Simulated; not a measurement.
**InH₂IO: an energy map over bond length In2–I3 and bond length In2–H5**

A grid of calculations on H₂IInO, SMILES [OH][InH][I], to see where the energy is lowest and how it rises around there.

The runs use an electronic-structure code; RKS PBE-D4/def2-TZVP.

**1. Starting geometry**

SMILES `[OH][InH][I]`, 5 atoms, charge 0, spin multiplicity 1.

Atoms are counted from 1 here; the program's logs count them from 0.

Bond lengths: O1–In2 2.019 Å, O1–H4 0.978 Å, In2–I3 2.687 Å, In2–H5 1.729 Å. Angles: In2–O1–H4 109.8°, O1–In2–I3 109.6°, O1–In2–H5 126.9°, I3–In2–H5 123.5°.

As a file:

```
O    -1.38553   -0.52505   -0.39557
In    0.42335    0.22037    0.10358
I     1.90881   -1.70828    1.24161
H    -1.92924    0.17481   -0.81025
H     0.98262    1.83814   -0.13936
```

This geometry comes from a loose relaxation at PBE in a small basis, which is not shown.

**2. The minimum at this level**

input.yaml

```yaml
crystal:
  periodic: [false, false, false]
  atoms:
    - { symbol: O, position_ang: [-1.385528, -0.525048, -0.395568] }
    - { symbol: In, position_ang: [0.423349, 0.220366, 0.103579] }
    - { symbol: I, position_ang: [1.908812, -1.708276, 1.24161] }
    - { symbol: H, position_ang: [-1.929243, 0.174815, -0.810253] }
    - { symbol: H, position_ang: [0.98262, 1.838143, -0.139358] }
basis:
  gaussian: { orbitals: def2-TZVP }
hamiltonian:
  xc: pbe
  dispersion: d4
output:
  forces: true
relax:
  f_tol: 0.003
  max_steps: 120
```

The run is started by

```
$ dft run input.yaml --threads 1 --pin off --max-ram 2560MiB --backend cpu --events-out ev --progress --plain --runs-dir out
```

What it wrote:

```text
Warning: RAYON_NUM_THREADS=1 ignored (pool sized by the plan → 1); use --threads N
The last accepted step is kept in <dir> (removed where the run ends without a failure and the disk answers)
Engine: dft, aarch64-unknown-linux-gnu
Functional definition: PBE
  parameter kappa = 0.804
  parameter beta = 0.06672455060314922
  exchange = pbe_x(kappa = kappa, mu = beta*pi^2/3)
  correlation = pbe_c(beta = beta)
994 factors; their error is unknown
mean field evaluation 1: about -15345.8540 eV, gradient 7.1e1 eV
mean field evaluation 2: about -15217.6622 eV, gradient 1.9e2 eV
mean field evaluation 4: about -15354.0021 eV, gradient 1.8e1 eV
mean field evaluation 8: about -15354.6904 eV, gradient 2.7e-1 eV
mean field evaluation 16: about -15354.6824 eV, gradient 6.1e-4 eV
mean field -15354.68240078 eV, -564.2741704511 hartree, gradient 3.8e-5 eV, S^2 0.000000; 0 other end points of the search recorded, 0 dependent functions left out
the calculation of the forces begins
reference -15354.68244758 eV, -564.2741721711 hartree; 28, 28 occupied and 115, 115 virtual orbitals, 994 factors
relax step   1: F+E_penalty+E_count = -15354.78111843 eV  Δ(F+E_penalty+E_count) = +0.000e0 eV  max|allowed force component| = 2.625e-1 eV/Å  Δτ_max = 0.0000 Å  (31 SCF iters, accepted)
these checks for a lower state are left out or cut short: starts, cluster_reference, orbital_swaps, neighbouring_geometries, increment
994 factors; their error is unknown
mean field -15354.68720771 eV, -564.2743471025 hartree, gradient 2.6e-5 eV, S^2 0.000000; 0 other end points of the search recorded, 0 dependent functions left out
the calculation of the forces begins
reference -15354.68725446 eV, -564.2743488206 hartree; 28, 28 occupied and 115, 115 virtual orbitals, 994 factors
relax step   2: F+E_penalty+E_count = -15354.78672194 eV  Δ(F+E_penalty+E_count) = -5.604e-3 eV  max|allowed force component| = 7.854e-2 eV/Å  Δτ_max = 0.0286 Å  (31 SCF iters, accepted)
these checks for a lower state are left out or cut short: starts, cluster_reference, orbital_swaps, neighbouring_geometries, increment
994 factors; their error is unknown
mean field evaluation 32: about -15354.6877 eV, gradient 3.4e-3 eV
mean field -15354.68771140 eV, -564.2743656127 hartree, gradient 2.5e-5 eV, S^2 0.000000; 0 other end points of the search recorded, 0 dependent functions left out
the calculation of the forces begins
reference -15354.68775818 eV, -564.2743673319 hartree; 28, 28 occupied and 115, 115 virtual orbitals, 994 factors
relax step   3: F+E_penalty+E_count = -15354.78709782 eV  Δ(F+E_penalty+E_count) = -3.759e-4 eV  max|allowed force component| = 1.764e-2 eV/Å  Δτ_max = 0.0071 Å  (33 SCF iters, accepted)
these checks for a lower state are left out or cut short: starts, cluster_reference, orbital_swaps, neighbouring_geometries, increment
994 factors; their error is unknown
mean field -15354.68772071 eV, -564.2743659549 hartree, gradient 2.5e-5 eV, S^2 0.000000; 0 other end points of the search recorded, 0 dependent functions left out
the calculation of the forces begins
reference -15354.68776750 eV, -564.2743676743 hartree; 28, 28 occupied and 115, 115 virtual orbitals, 994 factors
relax step   4: F+E_penalty+E_count = -15354.78711543 eV  Δ(F+E_penalty+E_count) = -1.761e-5 eV  max|allowed force component| = 3.808e-3 eV/Å  Δτ_max = 0.0022 Å  (32 SCF iters, accepted)
these checks for a lower state are left out or cut short: starts, cluster_reference, orbital_swaps, neighbouring_geometries, increment
994 factors; their error is unknown
mean field -15354.68771255 eV, -564.2743656553 hartree, gradient 1.6e-5 eV, S^2 0.000000; 0 other end points of the search recorded, 0 dependent functions left out
the calculation of the forces begins
reference -15354.68775935 eV, -564.2743673748 hartree; 28, 28 occupied and 115, 115 virtual orbitals, 994 factors
relax step   5: F+E_penalty+E_count = -15354.78711721 eV  Δ(F+E_penalty+E_count) = -1.782e-6 eV  max|allowed force component| = 8.836e-4 eV/Å  Δτ_max = 0.0009 Å  (22 SCF iters, accepted)
994 factors; their error is unknown
mean field evaluation 64: about -15354.6877 eV, gradient 9.5e-4 eV
mean field -15354.68771255 eV, -564.2743656552 hartree, gradient 1.5e-5 eV, S^2 0.000000; 1 other end points of the search recorded, 0 dependent functions left out
the calculation of the forces begins
reference -15354.68775935 eV, -564.2743673748 hartree; 28, 28 occupied and 115, 115 virtual orbitals, 994 factors
Total energy: -15354.78716400 eV, -564.2780204286 hartree
Atom 0 at    -1.367038    -0.515210    -0.391085 Å, force     0.000884    -0.000220     0.000413 eV/Å
Atom 1 at     0.432001     0.214935     0.108655 Å, force    -0.000690     0.000873    -0.000519 eV/Å
Atom 2 at     1.892011    -1.707384     1.234695 Å, force     0.000080    -0.000310     0.000119 eV/Å
Atom 3 at    -1.913231     0.176560    -0.804489 Å, force    -0.000260     0.000200    -0.000162 eV/Å
Atom 4 at     0.956267     1.831099    -0.147765 Å, force    -0.000013    -0.000543     0.000150 eV/Å
Dipole moment:    -0.058308     0.556159    -0.182307 e Å
```

It took 24 s on 1 thread of Arm Neoverse V1, shared host; peak memory 0.16 GiB.

Energy and force along the way:

| step | energy from step 1 (eV) | largest force component (eV/Å) |
| --- | --- | --- |
| 1 | 0.0000 | 0.2625 |
| 2 | -0.0056 | 0.0785 |
| 3 | -0.0060 | 0.0176 |
| 4 | -0.0060 | 0.0038 |
| 5 | -0.0060 | 0.0009 |

Bond lengths before and after, largest changes first:

| bond | before (Å) | after (Å) | change (Å) |
| --- | --- | --- | --- |
| In2–I3 | 2.687 | 2.664 | -0.024 |
| O1–In2 | 2.019 | 2.005 | -0.014 |
| In2–H5 | 1.729 | 1.718 | -0.011 |
| O1–H4 | 0.978 | 0.974 | -0.005 |

**3. Plan of the scan**

- bond length In2–I3: 13 values from 2.344 to 3.330 Å
- bond length In2–H5: 13 values from 1.443 to 2.234 Å

Nothing else is relaxed (all other coordinates rigid). Energies count from the relaxed molecule at the same level.

Of the runs on the grid, 3 are shown in the steps below; the others differ only in the two coordinates.

**4. Grid point bond length In2–I3 = 2.673 Å, bond length In2–H5 = 1.707 Å**

input.yaml

```yaml
crystal:
  periodic: [false, false, false]
  atoms:
    - { symbol: O, position_ang: [-1.367038, -0.51521, -0.391085] }
    - { symbol: In, position_ang: [0.432001, 0.214935, 0.108655] }
    - { symbol: I, position_ang: [1.897149, -1.714149, 1.238658] }
    - { symbol: H, position_ang: [-1.913231, 0.17656, -0.804489] }
    - { symbol: H, position_ang: [0.952816, 1.82046, -0.146077] }
basis:
  gaussian: { orbitals: def2-TZVP }
hamiltonian:
  xc: pbe
  dispersion: d4
output:
  forces: true
```

The run is started by

```
$ dft run input.yaml --threads 1 --pin off --max-ram 2560MiB --backend cpu --events-out ev --progress --plain --runs-dir out
```

What it wrote:

```text
Warning: RAYON_NUM_THREADS=1 ignored (pool sized by the plan → 1); use --threads N
Engine: dft, aarch64-unknown-linux-gnu
Functional definition: PBE
  parameter kappa = 0.804
  parameter beta = 0.06672455060314922
  exchange = pbe_x(kappa = kappa, mu = beta*pi^2/3)
  correlation = pbe_c(beta = beta)
994 factors; their error is unknown
mean field evaluation 1: about -15345.8617 eV, gradient 7.1e1 eV
mean field evaluation 2: about -15216.6778 eV, gradient 1.9e2 eV
mean field evaluation 4: about -15354.0458 eV, gradient 1.8e1 eV
mean field evaluation 8: about -15354.6946 eV, gradient 2.5e-1 eV
mean field evaluation 16: about -15354.6866 eV, gradient 3.4e-4 eV
mean field -15354.68664510 eV, -564.2743264269 hartree, gradient 2.9e-5 eV, S^2 0.000000; 0 other end points of the search recorded, 0 dependent functions left out
the calculation of the forces begins
reference -15354.68669191 eV, -564.2743281471 hartree; 28, 28 occupied and 115, 115 virtual orbitals, 994 factors
Total energy: -15354.78602191 eV, -564.2779784574 hartree
Atom 0 at    -1.367038    -0.515210    -0.391085 Å, force     0.004646    -0.006709     0.003755 eV/Å
Atom 1 at     0.432001     0.214935     0.108655 Å, force    -0.004561    -0.178711     0.049402 eV/Å
Atom 2 at     1.897149    -1.714149     1.238658 Å, force    -0.047160     0.059379    -0.035596 eV/Å
Atom 3 at    -1.913231     0.176560    -0.804489 Å, force     0.001353     0.001316     0.000153 eV/Å
Atom 4 at     0.952816     1.820460    -0.146077 Å, force     0.045722     0.124725    -0.017715 eV/Å
Dipole moment:    -0.061733     0.565560    -0.186350 e Å
```

It took 3.9 s on 1 thread of Arm Neoverse V1, shared host; peak memory 0.16 GiB.

On the map this point reads 0.11 kJ/mol.

**5. Point bond length In2–I3 = 2.508 Å, bond length In2–H5 = 2.036 Å**

input.yaml

```yaml
crystal:
  periodic: [false, false, false]
  atoms:
    - { symbol: O, position_ang: [-1.367038, -0.51521, -0.391085] }
    - { symbol: In, position_ang: [0.432001, 0.214935, 0.108655] }
    - { symbol: I, position_ang: [1.806708, -1.59507, 1.168904] }
    - { symbol: H, position_ang: [-1.913231, 0.17656, -0.804489] }
    - { symbol: H, position_ang: [1.053196, 2.129902, -0.195173] }
basis:
  gaussian: { orbitals: def2-TZVP }
hamiltonian:
  xc: pbe
  dispersion: d4
output:
  forces: true
```

The run is started by

```
$ dft run input.yaml --threads 1 --pin off --max-ram 2560MiB --backend cpu --events-out ev --progress --plain --runs-dir out
```

What it wrote:

```text
Warning: RAYON_NUM_THREADS=1 ignored (pool sized by the plan → 1); use --threads N
Engine: dft, aarch64-unknown-linux-gnu
Functional definition: PBE
  parameter kappa = 0.804
  parameter beta = 0.06672455060314922
  exchange = pbe_x(kappa = kappa, mu = beta*pi^2/3)
  correlation = pbe_c(beta = beta)
994 factors; their error is unknown
mean field evaluation 1: about -15345.2621 eV, gradient 7.1e1 eV
mean field evaluation 2: about -15209.4074 eV, gradient 1.9e2 eV
mean field evaluation 4: about -15352.9367 eV, gradient 2.0e1 eV
mean field evaluation 8: about -15354.1734 eV, gradient 3.6e-1 eV
mean field evaluation 16: about -15354.1615 eV, gradient 8.1e-4 eV
mean field -15354.16145540 eV, -564.2550260615 hartree, gradient 2.8e-5 eV, S^2 0.000000; 0 other end points of the search recorded, 0 dependent functions left out
the calculation of the forces begins
reference -15354.16150196 eV, -564.2550277727 hartree; 28, 28 occupied and 115, 115 virtual orbitals, 994 factors
Total energy: -15354.26737295 eV, -564.2589184595 hartree
Atom 0 at    -1.367038    -0.515210    -0.391085 Å, force    -0.065313     0.136241    -0.064765 eV/Å
Atom 1 at     0.432001     0.214935     0.108655 Å, force    -0.324744     3.014363    -0.991540 eV/Å
Atom 2 at     1.806708    -1.595070     1.168904 Å, force     1.085727    -1.341421     0.812132 eV/Å
Atom 3 at    -1.913231     0.176560    -0.804489 Å, force    -0.047759    -0.019093    -0.013352 eV/Å
Atom 4 at     1.053196     2.129902    -0.195173 Å, force    -0.647911    -1.790090     0.257525 eV/Å
Dipole moment:    -0.015270     0.344450    -0.104695 e Å
```

Wall time 4.2 s (1 thread of Arm Neoverse V1, shared host); peak memory 0.16 GiB.

That is 50 kJ/mol from the zero.

**6. The run at bond length In2–I3 = 3.165 Å, bond length In2–H5 = 1.575 Å**

input.yaml

```yaml
crystal:
  periodic: [false, false, false]
  atoms:
    - { symbol: O, position_ang: [-1.367038, -0.51521, -0.391085] }
    - { symbol: In, position_ang: [0.432001, 0.214935, 0.108655] }
    - { symbol: I, position_ang: [2.166828, -2.069222, 1.446649] }
    - { symbol: H, position_ang: [-1.913231, 0.17656, -0.804489] }
    - { symbol: H, position_ang: [0.912542, 1.696307, -0.126379] }
basis:
  gaussian: { orbitals: def2-TZVP }
hamiltonian:
  xc: pbe
  dispersion: d4
output:
  forces: true
```

The run is started by

```
$ dft run input.yaml --threads 1 --pin off --max-ram 2560MiB --backend cpu --events-out ev --progress --plain --runs-dir out
```

What it wrote:

```text
Warning: RAYON_NUM_THREADS=1 ignored (pool sized by the plan → 1); use --threads N
Engine: dft, aarch64-unknown-linux-gnu
Functional definition: PBE
  parameter kappa = 0.804
  parameter beta = 0.06672455060314922
  exchange = pbe_x(kappa = kappa, mu = beta*pi^2/3)
  correlation = pbe_c(beta = beta)
994 factors; their error is unknown
mean field evaluation 1: about -15344.8478 eV, gradient 7.1e1 eV
mean field evaluation 2: about -15187.4170 eV, gradient 2.0e2 eV
mean field evaluation 4: about -15351.1591 eV, gradient 2.9e1 eV
mean field evaluation 8: about -15353.9119 eV, gradient 4.1e-1 eV
mean field evaluation 16: about -15353.9020 eV, gradient 3.3e-4 eV
mean field -15353.90197687 eV, -564.2454904013 hartree, gradient 3.5e-5 eV, S^2 0.000000; 0 other end points of the search recorded, 0 dependent functions left out
the calculation of the forces begins
reference -15353.90202500 eV, -564.2454921701 hartree; 28, 28 occupied and 115, 115 virtual orbitals, 994 factors
Total energy: -15353.99471251 eV, -564.2488983732 hartree
Atom 0 at    -1.367038    -0.515210    -0.391085 Å, force     0.162041    -0.164506     0.110982 eV/Å
Atom 1 at     0.432001     0.214935     0.108655 Å, force    -0.030638    -3.351844     0.948186 eV/Å
Atom 2 at     2.166828    -2.069222     1.446649 Å, force    -1.031386     1.364821    -0.797424 eV/Å
Atom 3 at    -1.913231     0.176560    -0.804489 Å, force     0.023112     0.057315    -0.007314 eV/Å
Atom 4 at     0.912542     1.696307    -0.126379 Å, force     0.876871     2.094214    -0.254430 eV/Å
Dipole moment:    -0.271418     0.888581    -0.361517 e Å
```

Wall time 3.9 s (1 thread of Arm Neoverse V1, shared host); peak memory 0.16 GiB.

That is 76 kJ/mol from the zero.

**7. The map**

169 points were computed. Energies in kJ/mol, from the relaxed molecule at the same level:

| bond length In2–H5 (Å) ↓, bond length In2–I3 (Å) → | 2.344 | 2.426 | 2.508 | 2.590 | 2.673 | 2.755 | 2.837 | 2.919 | 3.001 | 3.083 | 3.165 | 3.247 | 3.330 |
| --- | --- | --- | --- | --- | --- | --- | --- | --- | --- | --- | --- | --- | --- |
| 2.234 | 146 | 111 | 90 | 80 | 77 | 80 | 87 | 96 | 108 | 121 | 135 | 149 | 163 |
| 2.168 | 131 | 97 | 76 | 66 | 63 | 66 | 73 | 83 | 95 | 108 | 122 | 136 | 150 |
| 2.102 | 118 | 84 | 63 | 52 | 50 | 53 | 60 | 70 | 82 | 95 | 109 | 123 | 138 |
| 2.036 | 106 | 71 | 50 | 40 | 37 | 40 | 47 | 57 | 69 | 83 | 97 | 111 | 126 |
| 1.970 | 94 | 59 | 38 | 28 | 25 | 28 | 36 | 46 | 58 | 71 | 85 | 100 | 115 |
| 1.904 | 84 | 49 | 28 | 18 | 15 | 18 | 26 | 36 | 48 | 61 | 76 | 90 | 105 |
| 1.839 | 75 | 41 | 20 | 10 | 7 | 10 | 18 | 28 | 40 | 54 | 68 | 83 | 98 |
| 1.773 | 70 | 35 | 15 | 4 | 2 | 5 | 12 | 23 | 35 | 49 | 63 | 78 | 93 |
| 1.707 | 69 | 34 | 13 | 3 | 0 | 3 | 11 | 21 | 34 | 47 | 62 | 77 | 92 |
| 1.641 | 73 | 38 | 17 | 6 | 4 | 7 | 14 | 25 | 37 | 51 | 66 | 81 | 96 |
| 1.575 | 84 | 48 | 27 | 17 | 14 | 17 | 25 | 35 | 48 | 62 | 76 | 92 | 107 |
| 1.509 | 103 | 68 | 47 | 36 | 33 | 36 | 44 | 54 | 67 | 81 | 96 | 111 | 126 |
| 1.443 | 134 | 99 | 77 | 66 | 64 | 67 | 74 | 85 | 97 | 111 | 126 | 141 | 157 |

On the same grid, dipole moment (D):

| bond length In2–H5 (Å) ↓, bond length In2–I3 (Å) → | 2.344 | 2.426 | 2.508 | 2.590 | 2.673 | 2.755 | 2.837 | 2.919 | 3.001 | 3.083 | 3.165 | 3.247 | 3.330 |
| --- | --- | --- | --- | --- | --- | --- | --- | --- | --- | --- | --- | --- | --- |
| 2.234 | 0.85 | 1.08 | 1.35 | 1.64 | 1.94 | 2.25 | 2.56 | 2.86 | 3.15 | 3.44 | 3.71 | 3.97 | 4.23 |
| 2.168 | 0.99 | 1.21 | 1.47 | 1.76 | 2.06 | 2.36 | 2.66 | 2.96 | 3.25 | 3.54 | 3.81 | 4.08 | 4.33 |
| 2.102 | 1.13 | 1.35 | 1.60 | 1.88 | 2.17 | 2.47 | 2.77 | 3.06 | 3.36 | 3.64 | 3.92 | 4.18 | 4.44 |
| 2.036 | 1.27 | 1.48 | 1.73 | 2.00 | 2.29 | 2.58 | 2.88 | 3.17 | 3.46 | 3.75 | 4.02 | 4.29 | 4.55 |
| 1.970 | 1.41 | 1.62 | 1.86 | 2.12 | 2.41 | 2.70 | 2.99 | 3.28 | 3.57 | 3.86 | 4.13 | 4.40 | 4.66 |
| 1.904 | 1.55 | 1.75 | 1.99 | 2.25 | 2.53 | 2.81 | 3.10 | 3.39 | 3.68 | 3.97 | 4.24 | 4.51 | 4.78 |
| 1.839 | 1.68 | 1.88 | 2.12 | 2.37 | 2.64 | 2.93 | 3.21 | 3.50 | 3.79 | 4.08 | 4.35 | 4.63 | 4.89 |
| 1.773 | 1.82 | 2.01 | 2.24 | 2.49 | 2.76 | 3.04 | 3.33 | 3.61 | 3.90 | 4.19 | 4.47 | 4.74 | 5.01 |
| 1.707 | 1.95 | 2.14 | 2.36 | 2.61 | 2.88 | 3.15 | 3.44 | 3.72 | 4.01 | 4.30 | 4.58 | 4.85 | 5.12 |
| 1.641 | 2.07 | 2.26 | 2.48 | 2.72 | 2.99 | 3.26 | 3.54 | 3.83 | 4.12 | 4.40 | 4.68 | 4.96 | 5.23 |
| 1.575 | 2.19 | 2.37 | 2.59 | 2.83 | 3.09 | 3.36 | 3.65 | 3.93 | 4.22 | 4.51 | 4.79 | 5.07 | 5.34 |
| 1.509 | 2.29 | 2.48 | 2.69 | 2.93 | 3.19 | 3.46 | 3.74 | 4.03 | 4.32 | 4.60 | 4.89 | 5.17 | 5.45 |
| 1.443 | 2.39 | 2.58 | 2.79 | 3.03 | 3.28 | 3.55 | 3.83 | 4.12 | 4.41 | 4.70 | 4.98 | 5.27 | 5.55 |

**8. What came out**

| quantity | value |
| --- | --- |
| lowest point | bond length In2–I3 = 2.673 Å, bond length In2–H5 = 1.707 Å, 0.11 kJ/mol |
| highest computed point | bond length In2–I3 = 3.330 Å, bond length In2–H5 = 2.234 Å, 163 kJ/mol above the lowest |
| dipole moment (D) | 0.85 at bond length In2–I3 = 2.344 Å, bond length In2–H5 = 2.234 Å to 5.55 at bond length In2–I3 = 3.330 Å, bond length In2–H5 = 1.443 Å; 2.88 at the lowest point |
| time for the whole task | 12 min on 1 thread, shared host |

In words: The lowest computed point is at bond length In2–I3 = 2.673 Å, bond length In2–H5 = 1.707 Å, 0.11 kJ/mol from the relaxed molecule at the same level. No other kind of well shows on this grid. The highest computed point, bond length In2–I3 = 3.330 Å, bond length In2–H5 = 2.234 Å, lies 163 kJ/mol above the lowest. Round the minimum the two coordinates are nearly uncoupled.
